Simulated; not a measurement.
# Ti2Al3Ni: further runs on a relaxed guess, part 4 of 4

Aim: for this structure of Ti2Al3Ni, fit an equation of state.

DFT PBE, scalar-relativistic, plane waves, PAW. Earlier steps stand in the parts before.

## (10) Volume × 1.10

Contents of input.yaml:

```yaml
crystal:
  lattice:
    - [2.9326790437, 0.0, 0.0]
    - [0.0, 2.9326790437, 0.0]
    - [0.0, 0.0, 11.38072046]
  atoms:
    - { symbol: Ti, position: [0.0, 0.0, 0.6851754819] }
    - { symbol: Ti, position: [0.0, 0.0, 0.3148245181] }
    - { symbol: Al, position: [0.5, 0.5, 0.8666682461] }
    - { symbol: Al, position: [0.5, 0.5, 0.1333317539] }
    - { symbol: Al, position: [0.5, 0.5, 0.5] }
    - { symbol: Ni, position: [0.0, 0.0, 0.0] }
basis:
  ecutwfc: 420
kpoints:
  mp_grid: { grid: [14, 14, 4] }
hamiltonian:
  xc: pbe
scf:
  occupations: { method: gaussian, width: 0.1 }
output:
  forces: true
  stress: true
  eigenvalues: true
relax:
  adjacent_minimum: "off"
  f_tol: 0.01
  max_steps: 30
  cell: { stress_tol: 0.1, fix: [volume] }
```

Command:

```bash
> dft run input.yaml --threads 1 --pin off --max-ram 2560MiB --backend cpu --events-out ev --progress --plain --runs-dir out
```

Output, shortened:

```text
[...]
relax step   4: F+E_penalty+E_count = -12454.28995369 eV  Δ(F+E_penalty+E_count) = -7.644e-7 eV  max|allowed force component| = 8.727e-4 eV/Å  Δτ_max = 0.0000 Å  P = -9.721 GPa  Ω = 97.881 Å³  fix = [volume]  reactions: volume -9.721 GPa  stress off target by 1.38e-2 GPa on what of the [...]
SCF converged after 6 iterations
Free energy (F): -12454.289954 eV
[...]
E sigma→0 (E₀):  -12454.280943 eV
[...]
    - [0.0, 0.0, 11.387351142204382]
  atoms:
    - { symbol: Ti, position: [3.5058924287263545e-36, 1.624681857214652e-36, 0.6860887227533669] }
    - { symbol: Ti, position: [-8.807485857532061e-36, -2.4797775715381537e-36, 0.31391127724663337] }
    - { symbol: Al, position: [0.5, 0.5, 0.8675934593197989] }
    - { symbol: Al, position: [0.5, 0.5, 0.1324065406802013] }
    - { symbol: Al, position: [0.5, 0.5, 0.5000000000000001] }
    - { symbol: Ni, position: [-1.9581691858008176e-35, -1.9667201429440527e-36, -2.5404417966827725e-20] }
```

Wall time 2.5 min (1 thread of Intel Xeon at 2.50GHz (Skylake/Cascade Lake), shared host); peak memory 0.58 GiB.

## (11) Point at V/V0 = 0.88

Contents of input.yaml:

```yaml
crystal:
  lattice:
    - [2.7269857961, 0.0, 0.0]
    - [0.0, 2.7269857961, 0.0]
    - [0.0, 0.0, 10.5298712971]
  atoms:
    - { symbol: Ti, position: [0.0, 0.0, 0.6822021989] }
    - { symbol: Ti, position: [0.0, 0.0, 0.3177978011] }
    - { symbol: Al, position: [0.5, 0.5, 0.8633527964] }
    - { symbol: Al, position: [0.5, 0.5, 0.1366472036] }
    - { symbol: Al, position: [0.5, 0.5, 0.5] }
    - { symbol: Ni, position: [0.0, 0.0, 0.0] }
basis:
  ecutwfc: 420
kpoints:
  mp_grid: { grid: [14, 14, 4] }
hamiltonian:
  xc: pbe
scf:
  occupations: { method: gaussian, width: 0.1 }
output:
  forces: true
  stress: true
  eigenvalues: true
relax:
  adjacent_minimum: "off"
  f_tol: 0.01
  max_steps: 30
  cell: { stress_tol: 0.1, fix: [volume] }
```

Command:

```bash
> dft run input.yaml --threads 1 --pin off --max-ram 2560MiB --backend cpu --events-out ev --progress --plain --runs-dir out
```

Output:

```text
Warning: RAYON_NUM_THREADS=1 ignored (pool sized by the plan → 1); use --threads N
[... 10 set-up lines as earlier in the session ...]
Crystal: 6 atoms, lattice volume = 78.305 Å³
Basis set: ecut = 420 eV, 1559 PW (Γ), exchange–correlation on 40×40×144 points (8 copies of the dense FFT grid, shifted against one another)
Bands: 32, of which v1, the nominal top of the filled ones, is band 26 counted from 1 (25 counted from 0)
[... 1 set-up line as earlier in the session ...]
Space group: P4/mmm (ITA 123), of the structure as read, at distance tolerance 4.3e-5 Å
k-points: 108 of 784
[... 10 set-up lines as earlier in the session ...]
SCF iter   1: F=—  HF=-12453.978305 eV  |F-HF|=—  |Δ(HF+E_count)|=         —  Δρ=8.08e-3  dr2=2.43e-1  ethr=1.77e-3  ⟨swp⟩=6.6  Hψ=14640  notcnv=0
preconditioner: auto → Kerker (q_TF=auto, 2.540 Å⁻¹)  [metal: Δε(μ)=0.003 eV  Ē_g=4.906 eV  σ=0.100 eV  W_gap=0.02  n_scr=20 (ndim 8)  ℏωp=21.8 eV  f_vac=0.000  D(μ)=2.78/eV (n_scr^D=20)]
SCF iter   2: F=—  HF=-12453.969963 eV  |F-HF|=—  |Δ(HF+E_count)|=   8.34e-3  Δρ=4.13e-3  dr2=9.08e-2  ethr=4.77e-4  ⟨swp⟩=1.0  Hψ=4322  notcnv=0
SCF iter   3: F=—  HF=-12453.965106 eV  |F-HF|=—  |Δ(HF+E_count)|=   4.86e-3  Δρ=6.95e-4  dr2=3.30e-3  ethr=1.78e-4  ⟨swp⟩=1.3  Hψ=3350  notcnv=0  defer=1
SCF iter   4: F=—  HF=-12453.964871 eV  |F-HF|=—  |Δ(HF+E_count)|=   2.35e-4  Δρ=3.36e-4  dr2=2.48e-4  ethr=6.47e-6  ⟨swp⟩=1.5  Hψ=3516  notcnv=0  defer=3
SCF iter   5: F=—  HF=-12453.964850 eV  |F-HF|=—  |Δ(HF+E_count)|=   2.09e-5  Δρ=2.87e-4  dr2=4.20e-5  ethr=4.86e-7  ⟨swp⟩=2.0  Hψ=4660  notcnv=0  defer=3
SCF iter   6: F=—  HF=-12453.964916 eV  |F-HF|=—  |Δ(HF+E_count)|=   6.57e-5  Δρ=8.70e-5  dr2=8.81e-6  ethr=8.23e-8  ⟨swp⟩=2.0  Hψ=4641  notcnv=0  defer=10
SCF iter   7: F=—  HF=-12453.964916 eV  |F-HF|=—  |Δ(HF+E_count)|=   5.72e-7  Δρ=1.93e-5  dr2=3.41e-7  ethr=1.73e-8  ⟨swp⟩=1.0  Hψ=3320  notcnv=0  defer=10
SCF iter   8: F=-12453.964915 eV  HF=-12453.964915 eV  |F-HF|=5.13e-9  |Δ(HF+E_count)|=   8.29e-8  Δρ=2.68e-6  dr2=6.48e-9  ethr=1.96e-10  ⟨swp⟩=8.2  Hψ=14816  notcnv=0
SCF 1 converged in 8 iterations: F = -12453.964915 eV  dr2 = 6.48e-9
relax step   1: F+E_penalty+E_count = -12453.96491542 eV  Δ(F+E_penalty+E_count) = +0.000e0 eV  max|allowed force component| = 7.165e-2 eV/Å  Δτ_max = 0.0000 Å  P = +20.651 GPa  Ω = 78.305 Å³  fix = [volume]  reactions: volume +20.651 GPa  (8 SCF iters, dr2 threshold 1.00e-7 eV, accepted)
[... 2 set-up lines as earlier in the session ...]
iter 1 solved again at ethr=1.20e-5 eV; its pass at ethr=3.10e-3 eV (dr2=6.13e-3 eV) is discarded
SCF iter   1: F=—  HF=-12453.965775 eV  |F-HF|=—  |Δ(HF+E_count)|=         —  Δρ=1.04e-3  dr2=6.17e-3  ethr=1.20e-5  ⟨swp⟩=1.0  Hψ=13478  notcnv=0
preconditioner: auto → Kerker (q_TF=auto, 2.540 Å⁻¹)  [metal: Δε(μ)=0.013 eV  Ē_g=4.961 eV  σ=0.100 eV  W_gap=0.07  n_scr=20 (ndim 8)  ℏωp=21.8 eV  f_vac=0.000  D(μ)=2.85/eV (n_scr^D=20)]
SCF iter   2: F=—  HF=-12453.965593 eV  |F-HF|=—  |Δ(HF+E_count)|=   1.82e-4  Δρ=4.86e-4  dr2=2.47e-3  ethr=1.20e-5  ⟨swp⟩=1.0  Hψ=3456  notcnv=0
SCF iter   3: F=—  HF=-12453.965449 eV  |F-HF|=—  |Δ(HF+E_count)|=   1.44e-4  Δρ=3.14e-4  dr2=2.15e-4  ethr=4.85e-6  ⟨swp⟩=1.1  Hψ=3464  notcnv=0
SCF iter   4: F=—  HF=-12453.965508 eV  |F-HF|=—  |Δ(HF+E_count)|=   5.97e-5  Δρ=1.20e-4  dr2=8.09e-6  ethr=4.22e-7  ⟨swp⟩=1.2  Hψ=3504  notcnv=0
SCF iter   5: F=—  HF=-12453.965507 eV  |F-HF|=—  |Δ(HF+E_count)|=   1.42e-6  Δρ=1.74e-5  dr2=3.55e-7  ethr=1.59e-8  ⟨swp⟩=2.0  Hψ=4543  notcnv=0
SCF iter   6: F=-12453.965507 eV  HF=-12453.965507 eV  |F-HF|=4.36e-8  |Δ(HF+E_count)|=   9.70e-8  Δρ=6.02e-6  dr2=5.38e-8  ethr=6.29e-10  ⟨swp⟩=4.9  Hψ=12988  notcnv=0
SCF 2 converged in 6 iterations: F = -12453.965507 eV  dr2 = 5.38e-8
relax step   2: F+E_penalty+E_count = -12453.96550690 eV  Δ(F+E_penalty+E_count) = -5.915e-4 eV  max|allowed force component| = 3.014e-2 eV/Å  Δτ_max = 0.0048 Å  P = +20.593 GPa  Ω = 78.305 Å³  energy of the carried Pulay correction = +7.869e-16 eV  fix = [volume]  reactions: volume +20.593 GPa  (6 SCF iters, dr2 threshold 3.21e-7 eV, accepted)
iter 1 solved again at ethr=1.93e-6 eV; its pass at ethr=3.10e-3 eV (dr2=9.85e-4 eV) is discarded
SCF iter   1: F=—  HF=-12453.965559 eV  |F-HF|=—  |Δ(HF+E_count)|=         —  Δρ=5.21e-4  dr2=9.89e-4  ethr=1.93e-6  ⟨swp⟩=1.0  Hψ=13461  notcnv=0
preconditioner: auto → Kerker (q_TF=auto, 2.540 Å⁻¹)  [metal: Δε(μ)=0.012 eV  Ē_g=4.963 eV  σ=0.100 eV  W_gap=0.07  n_scr=20 (ndim 8)  ℏωp=21.8 eV  f_vac=0.000  D(μ)=2.83/eV (n_scr^D=20)]
SCF iter   2: F=—  HF=-12453.965534 eV  |F-HF|=—  |Δ(HF+E_count)|=   2.50e-5  Δρ=2.04e-4  dr2=3.35e-4  ethr=1.93e-6  ⟨swp⟩=1.0  Hψ=3456  notcnv=0
SCF iter   3: F=—  HF=-12453.965515 eV  |F-HF|=—  |Δ(HF+E_count)|=   1.91e-5  Δρ=1.50e-4  dr2=4.95e-5  ethr=6.56e-7  ⟨swp⟩=1.0  Hψ=3456  notcnv=0
SCF iter   4: F=—  HF=-12453.965584 eV  |F-HF|=—  |Δ(HF+E_count)|=   6.88e-5  Δρ=4.84e-5  dr2=1.72e-6  ethr=9.70e-8  ⟨swp⟩=1.1  Hψ=3472  notcnv=0
SCF iter   5: F=—  HF=-12453.965583 eV  |F-HF|=—  |Δ(HF+E_count)|=   2.58e-7  Δρ=6.01e-6  dr2=8.28e-8  ethr=3.37e-9  ⟨swp⟩=2.0  Hψ=4522  notcnv=0
SCF iter   6: F=-12453.965583 eV  HF=-12453.965583 eV  |F-HF|=1.01e-8  |Δ(HF+E_count)|=   1.47e-8  Δρ=2.63e-6  dr2=1.22e-8  ethr=1.11e-10  ⟨swp⟩=4.1  Hψ=12191  notcnv=0
SCF 3 converged in 6 iterations: F = -12453.965583 eV  dr2 = 1.22e-8
relax step   3: F+E_penalty+E_count = -12453.96558333 eV  Δ(F+E_penalty+E_count) = -7.644e-5 eV  max|allowed force component| = 7.956e-4 eV/Å  Δτ_max = 0.0025 Å  P = +20.568 GPa  Ω = 78.305 Å³  energy of the carried Pulay correction = +1.555e-15 eV  fix = [volume]  reactions: volume +20.568 GPa  (6 SCF iters, dr2 threshold 5.68e-8 eV, accepted)
[... 1 set-up line as earlier in the session ...]
iter 1 solved again at ethr=6.91e-7 eV; its pass at ethr=3.10e-3 eV (dr2=3.53e-4 eV) is discarded
SCF iter   1: F=—  HF=-12453.965509 eV  |F-HF|=—  |Δ(HF+E_count)|=         —  Δρ=7.67e-5  dr2=1.21e-7  ethr=6.91e-7  ⟨swp⟩=2.2  Hψ=21688  notcnv=0
eigensolver tolerance schedule: the retry pair's looser diagonalisation over-reported the residual by 2918.05 of it (diagonalisation noise at 1.86 of the residual, at the tolerance the schedule requests for it); recorded, not acted on — ethr = c·dr2/N_el stays at c = 1.0e-1
preconditioner: auto → Kerker (q_TF=auto, 2.540 Å⁻¹)  [metal: Δε(μ)=0.011 eV  Ē_g=4.967 eV  σ=0.100 eV  W_gap=0.06  n_scr=20 (ndim 8)  ℏωp=21.8 eV  f_vac=0.000  D(μ)=2.84/eV (n_scr^D=20)]
SCF iter   2: F=—  HF=-12453.965585 eV  |F-HF|=—  |Δ(HF+E_count)|=   7.61e-5  Δρ=3.89e-5  dr2=2.93e-8  ethr=2.37e-10  ⟨swp⟩=2.2  Hψ=6314  notcnv=0
SCF iter   3: F=—  HF=-12453.965587 eV  |F-HF|=—  |Δ(HF+E_count)|=   2.02e-6  Δρ=2.73e-6  dr2=1.31e-9  ethr=5.74e-11  ⟨swp⟩=1.0  Hψ=3455  notcnv=0
SCF iter   4: F=—  HF=-12453.965587 eV  |F-HF|=—  |Δ(HF+E_count)|=   9.12e-9  Δρ=4.99e-7  dr2=3.37e-10  ethr=2.56e-12  ⟨swp⟩=1.1  Hψ=3465  notcnv=0
iter 5 did not close the SCF: its close was put off for the readings that it lacked (scf_convergence_deferred on its scf_iter line)
SCF iter   5: F=-12453.965587 eV  HF=-12453.965587 eV  |F-HF|=9.82e-11  |Δ(HF+E_count)|=  1.31e-10  Δρ=2.95e-7  dr2=9.04e-11  ethr=1.00e-12  ⟨swp⟩=1.3  Hψ=3664  notcnv=0
SCF iter   6: F=-12453.965587 eV  HF=-12453.965587 eV  |F-HF|=3.64e-12  |Δ(HF+E_count)|=  7.28e-12  Δρ=4.63e-8  dr2=1.87e-12  ethr=1.00e-12  ⟨swp⟩=2.8  Hψ=10663  notcnv=0
SCF 4 converged in 6 iterations: F = -12453.965587 eV  dr2 = 1.87e-12
relax step   4: F+E_penalty+E_count = -12453.96558716 eV  Δ(F+E_penalty+E_count) = -3.830e-6 eV  max|allowed force component| = 7.251e-4 eV/Å  Δτ_max = 0.0000 Å  P = +20.567 GPa  Ω = 78.305 Å³  fix = [volume]  reactions: volume +20.567 GPa  stress off target by 2.03e-2 GPa on what of the cell is left free  SCF on the basis re-selected at this cell (its energy is not comparable with the rows above)  (6 SCF iters)
basis re-selected at this cell: Δ(F+E_penalty+E_count) = -3.830e-6 eV, ΔP = -0.000 GPa vs the last step (what re-selecting the basis moved, of the pressure what is left beyond the Pulay correction that the steps carried, after the strain that the cell walked since its last selection, with what the two solves' SCF thresholds leave and, on support functions, any second-order correction that the steps lacked; it is no measure of the basis error at this ecutwfc). This SCF's stress stands 2.03e-2 GPa from its target on what of the cell is left free (relax.cell.stress_tol is 1.00e-1 GPa) and its largest allowed force component is 7.25e-4 eV/Å (relax.f_tol is 1.00e-2 eV/Å): within both
SCF converged after 6 iterations
Free energy (F): -12453.965587 eV
Harris-Foulkes:  -12453.965587 eV  (|F-HF|=3.64e-12)
Internal energy: -12453.951395 eV  (E = F + TS)
E sigma→0 (E₀):  -12453.958491 eV
Entropy (-TS):   -0.014192 eV (-2.365 meV/atom)
Fermi energy:    13.680304 eV
--- Per-component energies (eV) ---
  E_band       = -596.507598
  E_kinetic    = 920.059679
  E_local      = -7488.948600  (includes V_loc(G=0)·N_el)
  E_nonlocal   = 687.186895
  E_hartree    = 3311.889937
  E_xc         = -407.982761
  E_vxc        = -452.090317  (∫ρ·V_xc dr)
  E_paw        = -5132.658102  (= ΣΔE_a)
  E_vpaw       = -886.495871  (= ΣTr[D̂ρ^β])
  E_aug_tail   = 0.000730  (compensation charges beyond the density's cutoff)
  E_ewald      = -4343.499173
  E_smearing   = -0.014192  (= −TS)
  E_closure    = 0.000000  (closes the sum)
  Σ components = -12453.965587   (vs F -12453.965587, Δ=0.00e0)
--- Forces (eV/Å), atoms counted from 1 ---
  atom   1  Ti    -0.00000000     0.00000000    -0.00072514
  atom   2  Ti     0.00000000     0.00000000     0.00072514
  atom   3  Al     0.00000000     0.00000000    -0.00052346
  atom   4  Al    -0.00000000     0.00000000     0.00052346
  atom   5  Al    -0.00000000     0.00000000     0.00000000
  atom   6  Ni     0.00000000     0.00000000     0.00000000
  max |Σ_I F_I| component: 1.55e-28 eV/Å
--- Stress (GPa, compression-positive) ---
       20.557208       0.000000       0.000000
        0.000000      20.557208       0.000000
        0.000000       0.000000      20.587684
  P = ⅓ Tr σ = 20.5674 GPa (205.674 kbar)
--- Band table (eV; the first three rows and the last of 108) ---
  k-point 0: bands = ["-89.8819", "-50.3318", "-50.2617", "-50.2617", "-42.6277", "-42.6268", "-19.0980", "-19.0782", "-18.5260", "-18.5260", "-18.5254", "-18.5254", "2.7727", "4.7523", "5.1198", "8.4561", "9.3255", "10.1838", "10.8978", "11.5518", "11.5518", "12.1030", "12.6829", "12.7993", "13.4457", "14.2283", "15.4946", "15.7234", "15.7234", "15.9903", "15.9903", "17.4508"]
  k-point 1: bands = ["-89.8819", "-50.3318", "-50.2617", "-50.2617", "-42.6277", "-42.6268", "-19.0980", "-19.0782", "-18.5260", "-18.5260", "-18.5254", "-18.5254", "2.7928", "4.4631", "5.5256", "7.9765", "9.7385", "10.1838", "10.9294", "11.5518", "11.5518", "12.1030", "12.6786", "12.8038", "13.2602", "14.3136", "15.4547", "15.7349", "15.7349", "15.9768", "15.9768", "17.4507"]
  k-point 2: bands = ["-89.8819", "-50.3318", "-50.2617", "-50.2617", "-42.6277", "-42.6268", "-19.0980", "-19.0783", "-18.5260", "-18.5260", "-18.5254", "-18.5254", "2.8143", "4.3030", "5.8442", "7.5915", "10.0106", "10.1838", "10.9787", "11.5517", "11.5517", "12.1030", "12.6746", "12.8080", "13.0784", "14.3811", "15.4151", "15.7479", "15.7479", "15.9618", "15.9618", "17.4507"]
  k-point 107: bands = ["-89.8755", "-50.3240", "-50.3015", "-50.3015", "-42.4547", "-42.4541", "-19.0920", "-19.0920", "-19.0904", "-19.0904", "-18.9232", "-18.9112", "8.4729", "9.7212", "9.7212", "10.1199", "10.5329", "10.9990", "11.2218", "11.2218", "11.5136", "11.5136", "12.6830", "13.2833", "13.8774", "13.8774", "14.3800", "14.3800", "14.8003", "16.1179", "16.4582", "17.2258"]
--- Relaxed structure (3 steps of the walk, 3 accepted, 1 SCFs on fresh bases) ---
  F+E_penalty+E_count = -12453.96558716 eV   max|allowed force component| = 7.251e-4 eV/Å   (the final SCF, on the basis selected at the relaxed cell)
  cell:  # Å, volume = 78.3049 Å³
    - [2.728183750105786, -7.672562601767259e-36, 0.0]
    - [-7.672562601767259e-36, 2.728183750105786, 0.0]
    - [0.0, 0.0, 10.520625928629864]
  atoms:
    - { symbol: Ti, position: [-1.765621540036627e-35, -6.437161864716869e-37, 0.6816346224759882] }
    - { symbol: Ti, position: [-1.5449188475320486e-35, -3.678378208409639e-37, 0.31836537752401184] }
    - { symbol: Al, position: [0.49999999999999994, 0.49999999999999994, 0.862679102903127] }
    - { symbol: Al, position: [0.49999999999999994, 0.49999999999999994, 0.1373208970968731] }
    - { symbol: Al, position: [0.49999999999999994, 0.49999999999999994, 0.5] }
    - { symbol: Ni, position: [3.9726484650824106e-35, 5.425607857404219e-36, 1.3728590367913315e-20] }
```

Wall time 1.9 min (1 thread of Intel Xeon at 2.50GHz (Skylake/Cascade Lake), shared host); peak memory 0.55 GiB.

Step by step:

```csv
step,E - E(step 1) (eV/cell),largest force component (eV/Å),pressure (GPa),volume (Å³)
1,0.0000,0.0716,20.65,78.30
2,-0.0006,0.0301,20.59,78.30
3,-0.0007,0.0008,20.57,78.30
4,-0.0007,0.0007,20.57,78.30
```

Step 1 is the start. Step 4 repeats the geometry before it on a plane-wave basis chosen anew for that cell, so its energy need not be comparable with the rows above.

|  | before | after | change |
| --- | --- | --- | --- |
| a (Å) | 2.727 | 2.728 | 0.0 % |
| b (Å) | 2.727 | 2.728 | 0.0 % |
| c (Å) | 10.530 | 10.521 | -0.1 % |
| volume (Å³/atom) | 13.05 | 13.05 | 0.0 % |
| shortest distance (Å) | 2.406 | 2.410 | +0.2 % |
| space group (0.01 Å) | P4/mmm | P4/mmm | same |

The run keeps the 16 symmetry operations of the start, so it could not have lowered the symmetry.

## (12) Energy against volume

```csv
volume (Å³/atom),energy above the lowest point (meV/atom),pressure (GPa),gap on the mesh (eV)
13.051,102.6,20.57,0.00
13.496,54.6,14.20,0.00
13.941,23.0,8.74,0.00
14.386,5.5,4.05,0.00
14.830,0.0,0.02,0.00
15.275,4.9,-3.44,0.00
15.720,18.7,-6.41,0.00
16.314,48.9,-9.72,0.00
```

## (13) Outcome

The summary covers parts 1 to 4.

| quantity | value |
| --- | --- |
| equilibrium volume of the fit | 14.83 Å³/atom |
| bulk modulus | 124 GPa |
| its pressure derivative | 4.0 |

The fit puts the minimum at 14.83 Å³/atom with B = 124 GPa and B' = 4.0. Spin polarisation is off in the runs that give these values; a magnetic solution could lie lower.
